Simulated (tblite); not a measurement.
# C3H6ClFO3S: the cost of one run

Computed with tblite 0.8.0 and PySCF 2.14.0, with density-fitted response routines of our own, on a single molecule in the gas phase. Atoms are numbered from 0 throughout.

### Step 1. The starting structure

15 atoms, charge 0, multiplicity 1; geometry from: force field or distance geometry start.

Bonds of the start (Å): C0–O1 1.40, O1–C2 1.36, C2–C3 1.50, C3–F4 1.39, C3–S5 1.79, S5–O6 1.52, S5–O7 1.49, S5–Cl8 2.05, C0–H9 1.11, C0–H10 1.12, C0–H11 1.12, C2–H12 1.14, C2–H13 1.13, C3–H14 1.11.

### Step 2. Relaxing the molecule with GFN2-xTB

What the job is given:

```
{"job": {"kind": "relax", "xc": "GFN2-xTB", "basis": "xTB"}, "charge": 0, "multiplicity": 1}
C      2.246900    -0.626500    -0.024700
O      1.639100     0.471900    -0.648200
C      0.436100     0.830900    -0.134400
C     -0.605200    -0.245800    -0.255500
F     -0.785800    -0.602100    -1.581700
S     -2.208200     0.299700     0.311000
O     -2.161600     0.480800     1.819500
O     -2.628600     1.565100    -0.343100
Cl    -3.558600    -1.195600    -0.068900
H      1.652400    -1.562200    -0.074400
H      3.193900    -0.790000    -0.593500
H      2.474800    -0.400300     1.052900
H      0.482800     1.193800     0.942500
H      0.107500     1.753500    -0.696700
H     -0.289900    -1.164900     0.273300
```

The run is started by

```console
OMP_NUM_THREADS=1 python probes_run.py task.json out
```

One launch serves the whole session: the jobs run in the order shown.

**Question.** How long does this first job take on 1 thread of Arm Neoverse V2, shared host?

About 1.4 s.
